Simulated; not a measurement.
# Pb3W: one candidate structure, part 2 of 2

Aim: relax Pb3W from this start, ReO3 type (Pm-3m, No. 221), and see where it ends.

DFT PBE, scalar-relativistic, plane waves, PAW.

**7. Results**

What follows sums up all 2 parts. Changes of volume or cell count from the first structure of part 1.

Formation energies count from the elements, computed with the same settings in runs not shown here.

| quantity | value |
| --- | --- |
| cell | a = 5.438 Å, b = 5.438 Å, c = 5.438 Å, α = 90.00°, β = 90.00°, γ = 90.00° |
| space group | Pm-3m (No. 221) |
| volume | 40.20 Å³/atom |
| gap on the mesh | none (metal) |
| formation energy from the elements | +0.676 eV/atom |

What this shows: The space group stayed Pm-3m, and from the first guess the volume went from 34.28 to 40.20 Å³/atom. The formation energy of +0.68 eV/atom is positive, so the elements lie lower than this structure; another structure of the compound can lie lower. Spin-orbit coupling is left out for Pb, W.
